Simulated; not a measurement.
**C2H5AlO: atomisation energy**

How much energy holds C2H5AlO together? A script is to give an atomisation energy; the system is C2H5AlO. SMILES: [AlH2][CH]1CO1.

Computed with the Python package of the program. Level of theory: PBE/cc-pVDZ.

## 1. Starting point

Bond lengths: Al1–C2 1.949 Å, C2–C3 1.451 Å, C2–O4 1.481 Å, C3–O4 1.437 Å, Al1–H5 1.635 Å, Al1–H6 1.631 Å, C2–H7 1.087 Å, C3–H8 1.094 Å, C3–H9 1.171 Å. Angles (14 of 16 angles, heavy atoms first): Al1–C2–C3 116.5°, Al1–C2–O4 108.0°, C3–C2–O4 58.7°, C2–C3–O4 61.7°, C2–O4–C3 59.6°, Al1–C2–H7 126.4°, C3–C2–H7 115.0°, O4–C2–H7 110.4°, C2–Al1–H5 121.0°, C2–Al1–H6 121.9°, C2–C3–H8 119.5°, C2–C3–H9 119.1°, O4–C3–H8 110.4°, O4–C3–H9 109.2°.

No structure file is read: the coordinates are typed or built in the script.

## 2. The code

The input, c2h5alo.py:

```python
'''Energy to split C2H5AlO into its atoms.'''

from collections import Counter

import dft as az


def energy_of(molecule, charge=0, unpaired=0):
    calc = (
        molecule.calculation()
        .basis(gaussian='cc-pVDZ')
        .functional('PBE')
    )
    if charge:
        calc = calc.charge(charge)
    if unpaired:
        calc = calc.spin('collinear', total=unpaired)
    return calc.run(threads=1).report['free_energy_ev']


def main() -> None:
    geometry = (
        az.Crystal.molecule()
        .atom('Al', [-0.5597, 1.4147, -0.4016])
        .atom('C', [-0.3023, -0.5164, -0.3488])
        .atom('C', [0.5728, -1.024, 0.6914])
        .atom('O', [1.1277, -0.7952, -0.6137])
        .atom('H', [-0.3627, 2.2529, -1.791])
        .atom('H', [-1.0798, 2.2509, 0.899])
        .atom('H', [-0.9295, -1.264, -0.8265])
        .atom('H', [0.5711, -2.093, 0.9227])
        .atom('H', [1.051, -0.2721, 1.4515])
    )

    # Hund ground states
    unpaired = {'Al': 1, 'C': 2, 'O': 2, 'H': 1}
    counts = Counter(site.symbol for site in geometry.cartesian_sites)
    atom_energy = {s: energy_of(az.Crystal.molecule().atom(s, (0, 0, 0)), 0, unpaired[s]) for s in counts}
    whole = energy_of(geometry, 0, 0)
    for s, e in atom_energy.items():
        print(f'{s:2s} x{counts[s]}  {e:14.5f} eV')
    print(f'C2H5AlO: {whole:.5f} eV')
    split = sum(counts[s] * e for s, e in atom_energy.items()) - whole
    print(f'atomisation energy (no zero-point term): {96.485332 * split:.1f} kJ/mol, {split / sum(counts.values()):.3f} eV an atom')


if __name__ == '__main__':
    main()
```

## 3. The calls as engine input

The package turns the script's settings into the engine's input (first run):

```yaml
crystal:
  periodic: [false, false, false]
  atoms:
    - { symbol: Al, position_ang: [0.0, 0.0, 0.0] }
basis:
  gaussian:
    orbitals: cc-pVDZ
hamiltonian:
  xc: pbe
magnetization:
  spin_polarized: true
  initial_magnetization: 1.0
```

## 4. Launch

The run is started by

```sh
$ python c2h5alo.py
```

The program printed:

```text
Al x1     -6591.21556 eV
C  x2     -1028.27851 eV
O  x1     -2040.34830 eV
H  x5       -13.56836 eV
C2H5AlO: -10788.31107 eV
atomisation energy (no zero-point term): 3121.1 kJ/mol, 3.594 eV an atom
```

Wall time 3.3 s (1 thread of Arm Neoverse V1, shared host); peak memory 0.18 GiB.

## 5. What changed from run to run

The engine's inputs for some of the other runs:

Run 3, against run 1:

```diff
@@ -4 +4 @@
-    - { symbol: Al, position_ang: [0.0, 0.0, 0.0] }
+    - { symbol: O, position_ang: [0.0, 0.0, 0.0] }
@@ -12 +12 @@
-  initial_magnetization: 1.0
+  initial_magnetization: 2.0
```

Run 4, against run 1:

```diff
@@ -4 +4 @@
-    - { symbol: Al, position_ang: [0.0, 0.0, 0.0] }
+    - { symbol: H, position_ang: [0.0, 0.0, 0.0] }
```

Run 5, against run 1:

```diff
@@ -4 +4,9 @@
-    - { symbol: Al, position_ang: [0.0, 0.0, 0.0] }
+    - { symbol: Al, position_ang: [-0.5597, 1.4147, -0.4016] }
+    - { symbol: C, position_ang: [-0.3023, -0.5164, -0.3488] }
+    - { symbol: C, position_ang: [0.5728, -1.024, 0.6914] }
+    - { symbol: O, position_ang: [1.1277, -0.7952, -0.6137] }
+    - { symbol: H, position_ang: [-0.3627, 2.2529, -1.791] }
+    - { symbol: H, position_ang: [-1.0798, 2.2509, 0.899] }
+    - { symbol: H, position_ang: [-0.9295, -1.264, -0.8265] }
+    - { symbol: H, position_ang: [0.5711, -2.093, 0.9227] }
+    - { symbol: H, position_ang: [1.051, -0.2721, 1.4515] }
@@ -10,3 +17,0 @@
-magnetization:
-  spin_polarized: true
-  initial_magnetization: 1.0
```

Lines on the test bed's own set-up are left out of the output.

## 6. The runs side by side

One row for each of the 5 runs:

```csv
run,system,unpaired or total moment,energy (eV),<S²>,SCF cycles,CPU time (s)
1,Al,1,-6591.2156,0.75,29,0.42
2,C,2,-1028.2785,2.00,30,0.21
3,O,2,-2040.3483,2.00,28,0.2
4,H,1,-13.5684,0.75,6,0.04
5,C2H5AlO,not set,-10788.3111,0.00,17,2
```

Totals carry meaning only in balanced differences at one level of theory.

## 7. Results

```
                         quantity          value
atomisation energy, no zero point  3121.1 kJ/mol
                    runs compared              5
```

In words: Zero-point motion and spin-orbit terms of the atoms are left out, and both would lower it. 3121.1 kJ/mol from the electronic energies, without the zero-point term. What to keep in mind:
- The geometry is a force-field or estimated start, not a minimum of this method, and the basis set is short of its limit. All parts are taken at fixed geometry, without zero-point energy.
- For Al to Cl the sets with a tight d function, cc-pV(X+d)Z, are usual.
